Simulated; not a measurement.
# YTe2F: what a guessed cell relaxes into, part 2 of 2

Where does this trial cell of YTe2F go when cell and atoms are let free?

DFT PBE, scalar-relativistic, plane waves, PAW. The steps go on from the part before.

## Step 4: Full relaxation

The end of the coarse run is made exact in the group found at a tolerance of 0.06 Å and reduced to its primitive cell.

The input, input.yaml:

```yaml
crystal:
  lattice:
    - [6.1126600264, 0.0, 0.0]
    - [0.0, 6.1126600264, 0.0]
    - [0.0, 0.0, 4.1797358068]
  atoms:
    - { symbol: "Y", position: [0.0, 0.0, 0.0] }
    - { symbol: Te, position: [0.5, 0.0, 0.0] }
    - { symbol: Te, position: [0.0, 0.5, 0.0] }
    - { symbol: F, position: [0.0, 0.0, 0.5] }
basis:
  ecutwfc: 420
kpoints:
  mp_grid: { grid: [8, 8, 12] }
hamiltonian:
  xc: pbe
scf:
  occupations: { method: gaussian, width: 0.1 }
output:
  forces: true
  stress: true
  eigenvalues: true
  write_density: true
  write_potential: true
  elf: true
  volumetric_format: npy
relax:
  adjacent_minimum: "off"
  f_tol: 0.01
  max_steps: 80
  cell: { stress_tol: 0.05 }
```

Launch:

```sh
$ dft run input.yaml --threads 1 --pin off --max-ram 2048MiB --backend cpu --events-out ev --progress --plain --runs-dir out
```

The log of the run (excerpt; [...] marks lines left out):

```text
Warning: RAYON_NUM_THREADS=1 ignored (pool sized by the plan → 1); use --threads N
[...]
Pseudopotentials: kind: paw
Pseudopotential: Y, paw, valence charge 11, recommended cutoff 420 eV (normal), Y.paw
Pseudopotential: Te, paw, valence charge 16, recommended cutoff 420 eV (normal), Te.paw
Pseudopotential: F, paw, valence charge 7, recommended cutoff 420 eV (normal), F.paw
Functional definition: PBE
[...]
Crystal: 4 atoms, lattice volume = 156.174 Å³
Basis set: ecut = 420 eV, 3065 PW (Γ), exchange–correlation on 90×90×60 points (8 copies of the dense FFT grid, shifted against one another)
Bands: 30, of which v1, the nominal top of the filled ones, is band 25 counted from 1 (24 counted from 0)
Symmetry: 16 space group operations
Space group: P4/mmm (ITA 123), of the structure as read, at distance tolerance 5.4e-5 Å
k-points: 105 of 768
[...]
  atom   3  Te     0.00000000     0.00000000     0.00000000
  atom   4  F     -0.00000000    -0.00000000     0.00000000
[...]
--- Stress (GPa, compression-positive) ---
       -0.010714       0.000000       0.000000
        0.000000      -0.010714       0.000000
        0.000000       0.000000       0.031547
  P = ⅓ Tr σ = 0.0034 GPa (0.034 kbar)
--- Band table (eV; the first three rows and the last of 105) ---
[...]
--- Relaxed structure (3 steps of the walk, 3 accepted, 1 SCFs on fresh bases) ---
  F+E_penalty+E_count = -18620.16343938 eV   max|allowed force component| = 1.839e-29 eV/Å   (the final SCF, on the basis selected at the relaxed cell)
  cell:  # Å, volume = 157.2595 Å³
    - [6.108121717191668, 0.0, 0.0]
    - [0.0, 6.108121717191668, 0.0]
    - [0.0, 0.0, 4.215038148210273]
  atoms:
    - { symbol: Y, position: [-2.3624654467094054e-35, 2.465348557331264e-36, 0.0] }
    - { symbol: Te, position: [0.5, 5.115309799142872e-37, 0.0] }
    - { symbol: Te, position: [3.9628266552983897e-35, 0.5, 0.0] }
    - { symbol: F, position: [-7.878730919958024e-36, 2.43457977658454e-36, 0.4999999999999999] }
```

Wall time 2.2 min (1 thread of Arm Neoverse V1, shared host); peak memory 0.66 GiB.

Relaxation path:

| step | E - E(step 1) (eV/cell) | largest force component (eV/Å) | pressure (GPa) | volume (Å³) |
| --- | --- | --- | --- | --- |
| 1 | 0.0000 | 0.0000 | 0.35 | 156.17 |
| 2 | -0.0032 | 0.0000 | 0.04 | 157.23 |
| 3 | -0.0035 | 0.0000 | 0.00 | 157.26 |
| 4 | -0.0041 | 0.0000 | 0.00 | 157.26 |

Step 1 is the start. Step 4 repeats the geometry before it on a plane-wave basis chosen anew for that cell, so its energy need not be comparable with the rows above.

|  | before | after | change |
| --- | --- | --- | --- |
| a (Å) | 6.113 | 6.108 | -0.1 % |
| b (Å) | 6.113 | 6.108 | -0.1 % |
| c (Å) | 4.180 | 4.215 | +0.8 % |
| volume (Å³/atom) | 39.04 | 39.31 | +0.7 % |
| shortest distance (Å) | 2.090 | 2.108 | +0.8 % |
| space group (0.01 Å) | P4/mmm | P4/mmm | same |

The run keeps the 16 symmetry operations of the start, so it could not have lowered the symmetry.

Density in a lattice plane of the grid's cell (edges 6.11 and 4.22 Å, at 0.000 of the third edge), which holds Y and Te and F.

Values in e/Å³, 8 rows by 12 columns:
```
 3.07  1.73  0.28  0.18  0.46  1.91  5.59  1.91  0.46  0.18  0.28  1.73
 0.65  0.34  0.09  0.08  0.18  0.37  0.49  0.37  0.18  0.08  0.09  0.34
 3.49  1.12  0.13  0.04  0.05  0.09  0.11  0.09  0.05  0.04  0.13  1.12
14.07  3.80  0.22  0.03  0.03  0.04  0.05  0.04  0.03  0.03  0.22  3.80
 3.49  1.12  0.13  0.04  0.05  0.09  0.11  0.09  0.05  0.04  0.13  1.12
 0.65  0.34  0.09  0.08  0.18  0.37  0.49  0.37  0.18  0.08  0.09  0.34
 3.07  1.73  0.28  0.18  0.46  1.91  5.59  1.91  0.46  0.18  0.28  1.73
 3.09  3.13  0.56  0.26  0.68  6.27 16.92  6.27  0.68  0.26  0.56  3.13
```
Columns run along the first of these edges and rows up along the second, over one cell in 12 and 8 even steps from the bottom left corner. Atoms in the plane (fractional): Y at (1.00, 0.00), Te at (0.50, 0.00), F at (1.00, 0.50).

ELF in the same plane.

Ten even steps from ' ' (0.01) to '@' (0.85):
```
##%%@@@@==::++%%##++::      ::++##%%++::==@@@@%%
@@@@@@**::..++%%%%**++--::--++**%%%%++..::**@@@@
++==--..    --##%%##**++++++**##%%##--    ..--==
--::::..    ..==##################==..    ..::::
@@%%%%++::    ..==++**######**++==..    ::++%%%%
##%%@@%%==..    ..::----------::..    ..==%%@@%%
==##@@%%++..      ..............      ..++%%@@##
##%%@@%%==..    ..::----------::..    ..==%%@@%%
@@%%%%++::    ..==++**######**++==..    ::++%%%%
--::::..    ..==##################==..    ..::::
++==--..    --##%%##**++++++**##%%##--    ..--==
@@@@@@**::..++%%%%**++--::--++**%%%%++..::**@@@@
##%%@@@@==::++%%##++::      ::++##%%++::==@@@@%%
--**@@@@++::++%%##++..      ..++##%%++::++@@@@**
```
Columns run along the first of these edges and rows up along the second, over one cell in 24 and 14 even steps from the bottom left corner. Atoms in the plane (fractional): Y at (1.00, 0.00), Te at (0.50, 0.00), F at (1.00, 0.50).

Both are smooth fields of the valence electrons: close to the nuclei they are not physical.

The highest ELF values outside the cores: 0.82 in the shell around F, 0.6 Å from F; 0.77 on the Te–Y line, 1.3 Å from Te; 0.69 beside Te, off the lines to its neighbours, 1.4 Å from Te.

## Step 5: Summary of results

The summary covers parts 1 to 2. Changes of volume or cell count from the first structure of part 1.

```
                                                              quantity                                                                      value
                                symmetry at the end (tolerance 0.05 Å)                                               space group P4/mmm (No. 123)
                                                     conventional cell  a = 6.108 Å, b = 6.108 Å, c = 4.215 Å, α = 90.00°, β = 90.00°, γ = 90.00°
                                                                volume                                                              39.31 Å³/atom
energy over the elements (uncorrected; H, N, O, F and Cl as molecules)                                                              -1.49 eV/atom
                                                       gap on the mesh                                                               none (metal)
```

**Reading.** The space group P4/mmm (No. 123) is kept, and the volume per atom grows by 2.0 % from the first guess. A negative formation energy is needed for stability but isn't enough; other structures and compounds were not set against it here. No finished test with a distortion of lower symmetry is shown, so the end may be a saddle point. Spin-orbit coupling is left out for Te.
